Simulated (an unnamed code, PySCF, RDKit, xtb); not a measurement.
# Isomers of C2H8FInO, a sample narrowed down, part 3 of 3

A sample of isomers of C2H8FInO is drawn. Aim: find which of them has the lowest free energy at 298.15 K, then its properties. The sample is small against all isomers, and the most stable one of this formula need not be in it. One structure proposed beforehand is put among the starts (marked given), to see whether the search confirms or beats it.

xtb, the unnamed code and PySCF; isolated molecules.

### 12 c610b at CCSD(T)/def2-SVP

input.yaml reads:

```yaml
crystal:
  periodic: [false, false, false]
  atoms:
    - {symbol: C, position_ang: [-1.288985, 0.852930, -2.664234]}
    - {symbol: C, position_ang: [-1.391108, -0.547190, -2.071882]}
    - {symbol: F, position_ang: [1.334646, 0.570715, -0.458895]}
    - {symbol: In, position_ang: [-0.268813, -0.705133, -0.241897]}
    - {symbol: O, position_ang: [-0.655463, 1.425960, 0.728985]}
    - {symbol: H, position_ang: [-0.242041, 1.142372, -2.842520]}
    - {symbol: H, position_ang: [-1.824880, 0.926350, -3.625872]}
    - {symbol: H, position_ang: [-1.718903, 1.610067, -1.990190]}
    - {symbol: H, position_ang: [-0.994236, -1.308442, -2.763272]}
    - {symbol: H, position_ang: [-2.435570, -0.830238, -1.864112]}
    - {symbol: H, position_ang: [0.021110, -1.690481, 1.137727]}
    - {symbol: H, position_ang: [-0.561265, 1.492997, 1.686348]}
    - {symbol: H, position_ang: [0.266395, 1.520293, 0.358779]}
basis:
  gaussian: {orbitals: def2-SVP}
correlation: {method: ccsd_t, frozen_orbitals: {C: 1, In: 4, F: 1, O: 1, H: 0}}
```

Command:

```sh
dft run input.yaml --threads 2 --pin off --max-ram 5220MiB --events-out events.jsonl --progress --plain --runs-dir runs
```

The log of the run (excerpt; [...] marks lines left out):

```text
Warning: RAYON_NUM_THREADS=2 ignored (pool sized by the plan → 2); use --threads N
Functional definition: HF
  name "HF"
[...]
1303 factors; integrals over basis functions are off by at most 1.4e-3 eV
[...]
mean field -12074.46812386 eV, -443.7285191834 hartree, gradient 1.3e-6 eV, S^2 0.000000; 0 other end points of the search recorded, 0 dependent functions left out
8 core orbitals not correlated: weight in the atoms' cores, before any rotation towards them, 1.000 or more for the frozen orbitals, at most 0.000 for the correlated occupied ones
reference -12074.46812386 eV, -443.7285191834 hartree; 21, 21 occupied and 93, 93 virtual orbitals, 1303 factors
second order -21.31400243 eV of doubles, -0.00000000 eV of singles
cycle   1  -21.96421507 eV  change   -6.5e-1 eV  update   1.1e-1
[...]
cycle   9  -22.63494841 eV  change    9.0e-6 eV  update   2.3e-5
perturbative correction -0.53392641 eV, -0.0196214337 hartree
Total energy: -12097.63699868 eV, -444.5799596286 hartree
```

Run time: 32 s. Hardware: 2 threads of Arm Neoverse V1, shared host; peak memory 0.85 GiB.

### 13 Putting it together

Energies in kcal/mol from c785a; G adds the thermal terms to the CCSD(T)/def2-SVP + MP2/def2-TZVPP - MP2/def2-SVP energy.

| label | SMILES | spin | PBE0-D4/def2-SVP | HF/def2-SVP | MP2/def2-SVP | CCSD(T)/def2-SVP + MP2/def2-TZVPP - MP2/def2-SVP | G | share at equilibrium | T1 |
| --- | --- | --- | --- | --- | --- | --- | --- | --- | --- |
| c785a | [CH3][In]([CH3])([OH2])[F] ‡ | singlet | 0.0 | 0.0 | 0.0 | 0.0 | 0.0 | 100.0 % | 0.011 |
| c610b | [CH3][CH2][InH]([OH2])[F] ‡ | singlet | 7.1 | 7.2 | 8.2 | 10.3 | 11.4 | < 0.1 % | 0.011 |
| c610a | [CH3][CH2][InH]([OH2])[F] ‡ | singlet | 7.4 | 7.6 | 8.4 | 10.8 | 11.8 | < 0.1 % | 0.011 |
| c334c | [CH3][OH][InH]([CH3])[F] ‡ | singlet | 15.1 | 11.5 | 17.6 | 19.6 | 20.0 | < 0.1 % | 0.011 |

‡ marks the bonded skeleton alone, with all bonds drawn single: no Lewis structure was assigned that passes a check against the bond lengths.

Lowest found: c785a, `[CH3][In]([CH3])([OH2])[F]` ‡, a singlet. Bond lengths: C1–In4 2.140 Å, C2–In4 2.147 Å, F3–In4 2.064 Å, In4–O5 2.380 Å, C1–H6 1.099 Å, C1–H7 1.100 Å, C1–H8 1.099 Å, C2–H9 1.099 Å, C2–H10 1.100 Å, C2–H11 1.099 Å, O5–H12 0.964 Å, O5–H13 0.998 Å. Some angles: C1–In4–C2 142.6°, C1–In4–F3 108.0°, C1–In4–O5 103.0°, C2–In4–F3 107.1°, C2–In4–O5 102.1°, F3–In4–O5 67.1°, In4–C1–H6 108.1°, In4–C1–H7 109.1°, In4–C1–H8 112.1°, In4–C2–H9 108.7°.

```xyz
13

C    -1.8609    0.7546   -1.0458
C     1.2269   -1.7437   -0.2022
F     1.2987    1.6431   -0.1564
In    0.0250    0.0296   -0.3409
O     0.1278    0.8779    1.8802
H    -2.3221    1.3464   -0.2421
H    -1.6939    1.4063   -1.9155
H    -2.5381   -0.0623   -1.3304
H     2.2864   -1.4516   -0.1792
H     0.9839   -2.2935    0.7195
H     1.0569   -2.4117   -1.0583
H     0.6792    0.3924    2.5047
H     0.7507    1.4777    1.3811
```

‡ marks the bonded skeleton alone, with all bonds drawn single: no Lewis structure was assigned that passes a check against the bond lengths.

### 14 Density, orbitals and dipole (PBE0/def2-SVPD)

input.yaml reads:

```yaml
crystal:
  periodic: [false, false, false]
  atoms:
    - {symbol: C, position_ang: [-1.860909, 0.754641, -1.045756]}
    - {symbol: C, position_ang: [1.226867, -1.743734, -0.202188]}
    - {symbol: F, position_ang: [1.298698, 1.643064, -0.156373]}
    - {symbol: In, position_ang: [0.025029, 0.029634, -0.340855]}
    - {symbol: O, position_ang: [0.127840, 0.877880, 1.880173]}
    - {symbol: H, position_ang: [-2.322138, 1.346355, -0.242078]}
    - {symbol: H, position_ang: [-1.693892, 1.406271, -1.915468]}
    - {symbol: H, position_ang: [-2.538072, -0.062298, -1.330438]}
    - {symbol: H, position_ang: [2.286387, -1.451555, -0.179223]}
    - {symbol: H, position_ang: [0.983865, -2.293502, 0.719483]}
    - {symbol: H, position_ang: [1.056942, -2.411690, -1.058319]}
    - {symbol: H, position_ang: [0.679151, 0.392411, 2.504718]}
    - {symbol: H, position_ang: [0.750733, 1.477720, 1.381124]}
basis:
  gaussian: {orbitals: def2-SVPD}
hamiltonian: {xc: pbe0}
output: {forces: true, orbitals: {seedname: orbitals}}
```

Command:

```sh
dft run input.yaml --threads 2 --pin off --max-ram 5220MiB --events-out events.jsonl --progress --plain --runs-dir runs
```

The log of the run (excerpt; [...] marks lines left out):

```text
Warning: RAYON_NUM_THREADS=2 ignored (pool sized by the plan → 2); use --threads N
[... 2 set-up lines as earlier in the session ...]
[...]
1635 factors; their error is unknown
[...]
mean field -12131.46635112 eV, -445.8231654005 hartree, gradient 6.2e-5 eV, S^2 0.000000; 0 other end points of the search recorded, 0 dependent functions left out
[...]
reference -12131.46639884 eV, -445.8231671541 hartree; 29, 29 occupied and 153, 153 virtual orbitals, 1635 factors
[...]
Atom 8 at     2.286387    -1.451555    -0.179223 Å, force    -0.033641    -0.022963     0.018355 eV/Å
Atom 9 at     0.983865    -2.293502     0.719483 Å, force     0.025555    -0.000796    -0.028147 eV/Å
Atom 10 at     1.056942    -2.411690    -1.058319 Å, force     0.012846     0.004618     0.031226 eV/Å
Atom 11 at     0.679151     0.392411     2.504718 Å, force    -0.115227     0.044515    -0.016919 eV/Å
Atom 12 at     0.750733     1.477720     1.381124 Å, force    -0.109795    -0.006849     0.122773 eV/Å
Dipole moment:    -0.160432    -0.539752     0.196696 e Å
```

Wall time 7.5 s (2 threads of Arm Neoverse V1, shared host); peak memory 0.51 GiB.

### 15 Electronic excitations (TD-CAM-B3LYP/def2-SVPD)

An in-house driver calls PySCF's response routines at TD-CAM-B3LYP/def2-SVPD; it has no typed input.

The log of the run:

```text
coarse grid: 48704 points
cycle   1  E = -445.0268302148  dE = -2.104e+01  |g| = 2.067e+00  |ddm| = 1.457e+01
cycle   2  E = -445.2025455741  dE = -1.757e-01  |g| = 2.143e+00  |ddm| = 9.392e+00
cycle   3  E = -445.9726527526  dE = -7.701e-01  |g| = 2.112e-01  |ddm| = 3.393e+00
cycle   4  E = -445.9750580939  dE = -2.405e-03  |g| = 1.937e-01  |ddm| = 3.275e-01
cycle   5  E = -445.9811644899  dE = -6.106e-03  |g| = 2.021e-02  |ddm| = 1.582e-01
cycle   6  E = -445.9812417409  dE = -7.725e-05  |g| = 9.106e-03  |ddm| = 2.658e-02
cycle   7  E = -445.9812590001  dE = -1.726e-05  |g| = 2.175e-03  |ddm| = 1.357e-02
cycle   8  E = -445.9812603673  dE = -1.367e-06  |g| = 5.188e-04  |ddm| = 6.135e-03
final grid: 102248 points
cycle   9  E = -445.9812464610  dE = -1.998e-07  |g| = 5.212e-04  |ddm| = 3.382e-03
cycle  10  E = -445.9812464552  dE =  5.823e-09  |g| = 5.681e-04  |ddm| = 1.295e-03
cycle  11  E = -445.9812465262  dE = -7.095e-08  |g| = 5.995e-05  |ddm| = 5.695e-04
cycle  12  E = -445.9812465268  dE = -6.380e-10  |g| = 1.567e-05  |ddm| = 5.514e-05
converged SCF energy = -445.9812465268

Static polarisability (au): isotropic 69.392, principal 57.667 65.062 85.448

Singlet excitations
state   eV       nm        f      main configurations
  1   6.1861    200.4   0.00572   H->L+1 0.91
  2   6.4813    191.3   0.29638   H->L 0.95
  3   7.2241    171.6   0.01667   H->L+2 0.82
  4   7.6061    163.0   0.07353   H-1->L 0.63, H->L+3 0.28
  5   7.8767    157.4   0.09424   H-1->L+1 0.86
  6   8.0830    153.4   0.03866   H-2->L 0.61, H-2->L+2 0.10
  7   8.2087    151.0   0.09555   H->L+3 0.43, H-1->L 0.18, H->L+4 0.12
  8   8.3249    148.9   0.03996   H-2->L+1 0.55, H->L+4 0.15

Triplet excitations (Tamm-Dancoff, eV): 5.4921 5.9614 6.9667
```

The roots found:

| excited state | energy (eV) | strength |
| --- | --- | --- |
| 1 | 6.186 | 0.0057 |
| 2 | 6.481 | 0.2964 |
| 3 | 7.224 | 0.0167 |
| 4 | 7.606 | 0.0735 |
| 5 | 7.877 | 0.0942 |
| 6 | 8.083 | 0.0387 |
| 7 | 8.209 | 0.0955 |
| 8 | 8.325 | 0.0400 |

### 16 The cation at the same geometry (PBE0/def2-SVPD)

input.yaml reads:

```yaml
crystal:
  periodic: [false, false, false]
  atoms:
    - symbol: C
      position_ang: [-1.860909, 0.754641, -1.045756]
    - symbol: C
      position_ang: [1.226867, -1.743734, -0.202188]
    - symbol: F
      position_ang: [1.298698, 1.643064, -0.156373]
    - symbol: In
      position_ang: [0.025029, 0.029634, -0.340855]
    - symbol: O
      position_ang: [0.127840, 0.877880, 1.880173]
    - symbol: H
      position_ang: [-2.322138, 1.346355, -0.242078]
    - symbol: H
      position_ang: [-1.693892, 1.406271, -1.915468]
    - symbol: H
      position_ang: [-2.538072, -0.062298, -1.330438]
    - symbol: H
      position_ang: [2.286387, -1.451555, -0.179223]
    - symbol: H
      position_ang: [0.983865, -2.293502, 0.719483]
    - symbol: H
      position_ang: [1.056942, -2.411690, -1.058319]
    - symbol: H
      position_ang: [0.679151, 0.392411, 2.504718]
    - symbol: H
      position_ang: [0.750733, 1.477720, 1.381124]
basis:
  gaussian: {orbitals: def2-SVPD}
total_charge: 1
magnetization: {spin_polarized: true, initial_magnetization: 1}
hamiltonian: {xc: pbe0}
```

Command:

```sh
dft run input.yaml --threads 2 --pin off --max-ram 5220MiB --events-out events.jsonl --progress --plain --runs-dir runs
```

The log of the run (excerpt; [...] marks lines left out):

```text
Warning: RAYON_NUM_THREADS=2 ignored (pool sized by the plan → 2); use --threads N
[... 2 set-up lines as earlier in the session ...]
[...]
1635 factors; their error is unknown
[...]
mean field -12121.91151855 eV, -445.4720317800 hartree, gradient 6.9e-5 eV, S^2 0.769778; 0 other end points of the search recorded, 0 dependent functions left out
reference -12121.91156433 eV, -445.4720334624 hartree; 29, 28 occupied and 153, 154 virtual orbitals, 1635 factors
Total energy: -12121.91156433 eV, -445.4720334624 hartree
```

It took 11 s on 2 threads of Arm Neoverse V1, shared host; peak memory 0.64 GiB.

Difference from the parent: 9.55 eV.

### 17 The anion at the same geometry (PBE0/def2-SVPD)

input.yaml reads:

```yaml
crystal:
  periodic: [false, false, false]
  atoms:
    - {symbol: C, position_ang: [-1.860909, 0.754641, -1.045756]}
    - {symbol: C, position_ang: [1.226867, -1.743734, -0.202188]}
    - {symbol: F, position_ang: [1.298698, 1.643064, -0.156373]}
    - {symbol: In, position_ang: [0.025029, 0.029634, -0.340855]}
    - {symbol: O, position_ang: [0.127840, 0.877880, 1.880173]}
    - {symbol: H, position_ang: [-2.322138, 1.346355, -0.242078]}
    - {symbol: H, position_ang: [-1.693892, 1.406271, -1.915468]}
    - {symbol: H, position_ang: [-2.538072, -0.062298, -1.330438]}
    - {symbol: H, position_ang: [2.286387, -1.451555, -0.179223]}
    - {symbol: H, position_ang: [0.983865, -2.293502, 0.719483]}
    - {symbol: H, position_ang: [1.056942, -2.411690, -1.058319]}
    - {symbol: H, position_ang: [0.679151, 0.392411, 2.504718]}
    - {symbol: H, position_ang: [0.750733, 1.477720, 1.381124]}
basis:
  gaussian: {orbitals: def2-SVPD}
total_charge: -1
magnetization: {spin_polarized: true, initial_magnetization: 1}
hamiltonian: {xc: {name: PBE0}}
scf: {lower_state_search: off}
```

Command:

```sh
dft run input.yaml --threads 2 --pin off --max-ram 5220MiB --events-out events.jsonl --progress --plain --runs-dir runs
```

The log of the run (excerpt; [...] marks lines left out):

```text
Warning: RAYON_NUM_THREADS=2 ignored (pool sized by the plan → 2); use --threads N
[... 2 set-up lines as earlier in the session ...]
[...]
1635 factors; their error is unknown
[...]
mean field -12130.99972535 eV, -445.8060172195 hartree, gradient 7.3e-6 eV, S^2 0.750411; 0 other end points of the search recorded, 0 dependent functions left out
reference -12130.99976916 eV, -445.8060188295 hartree; 30, 29 occupied and 152, 153 virtual orbitals, 1635 factors
Total energy: -12130.99976916 eV, -445.8060188295 hartree
Checks for a lower state left out: stability, starts, cluster_reference, orbital_swaps, neighbouring_geometries, increment
```

It took 8.4 s on 2 threads of Arm Neoverse V1, shared host; peak memory 0.57 GiB.

Parent less the species with the added electron: -0.47 eV. The extra electron isn't bound at this geometry, so the number measures the basis, not the molecule.

### 18 The triplet at the same geometry (PBE0/def2-SVPD)

Changes to input.yaml since step 17:

```diff
@@ -17,6 +17,8 @@
 basis:
-  gaussian: {orbitals: def2-SVPD}
-total_charge: -1
-magnetization: {spin_polarized: true, initial_magnetization: 1}
-hamiltonian: {xc: {name: PBE0}}
-scf: {lower_state_search: off}
+  gaussian:
+    orbitals: def2-SVPD
+magnetization:
+  spin_polarized: true
+  initial_magnetization: 2
+hamiltonian:
+  xc: {name: PBE0}
```

Command:

```sh
dft run input.yaml --threads 2 --pin off --max-ram 5220MiB --events-out events.jsonl --progress --plain --runs-dir runs
```

The log of the run (excerpt; [...] marks lines left out):

```text
Warning: RAYON_NUM_THREADS=2 ignored (pool sized by the plan → 2); use --threads N
[... 2 set-up lines as earlier in the session ...]
[...]
1635 factors; their error is unknown
[...]
mean field -12126.08717209 eV, -445.6254842172 hartree, gradient 1.1e-5 eV, S^2 2.010227; 5 other end points of the search recorded, 0 dependent functions left out
reference -12126.08724083 eV, -445.6254867434 hartree; 30, 28 occupied and 152, 154 virtual orbitals, 1635 factors
Total energy: -12126.08724083 eV, -445.6254867434 hartree
```

Run time: 21 s. Hardware: 2 threads of Arm Neoverse V1, shared host; peak memory 0.65 GiB.

It lies 5.38 eV above the singlet.

### 19 Summary of results

This closing draws on all 3 parts.

| quantity | value |
| --- | --- |
| lowest structure found | [CH3][In]([CH3])([OH2])[F] ‡, singlet |
| next finalist | [CH3][CH2][InH]([OH2])[F] ‡, singlet, 11.4 kcal/mol higher in G |
| share at equilibrium, among the finalists | 100.0 % |
| funnel | 46 starts, 36 minima at GFN2-xTB, 11 screening runs, 1 rescued, 4 relaxed, 4 ranked |
| dipole moment (PBE0/def2-SVPD) | 2.86 D |
| HOMO energy (PBE0/def2-SVPD) | -7.63 eV |
| LUMO energy (PBE0/def2-SVPD) | -0.54 eV |
| HOMO–LUMO gap (PBE0/def2-SVPD) | 7.10 eV |
| lowest excitation (TD-CAM-B3LYP/def2-SVPD) | 6.19 eV (f = 0.006) |
| strongest of the states computed, same level | 6.48 eV (f = 0.296) |
| lowest triplet excitation, same level, Tamm-Dancoff | 5.49 eV |
| vertical ionisation energy | 9.55 eV |
| vertical electron affinity | -0.47 eV (unbound: the value depends on the basis) |
| vertical triplet less singlet | +5.38 eV |

**Reading.** The search ends on `[CH3][In]([CH3])([OH2])[F]` ‡. The margin of 11.4 kcal/mol over the next finalist is beyond the usual error of the last level; it says nothing of structures that weren't ranked. PBE0-D4/def2-SVP, HF/def2-SVP and MP2/def2-SVP already put its bonding pattern lowest among the structures in one piece. Spin-orbit coupling, which matters for elements this heavy, is left out. 3 minima inside the window were never screened. The structure proposed beforehand is the winner. Lowest found is not proven lowest: the search is finite, and each finalist counts with one conformer. The lowest isomer need not be the one that is made and kept in a bottle, which depends on barriers.

‡ marks the bonded skeleton alone, with all bonds drawn single: no Lewis structure was assigned that passes a check against the bond lengths.
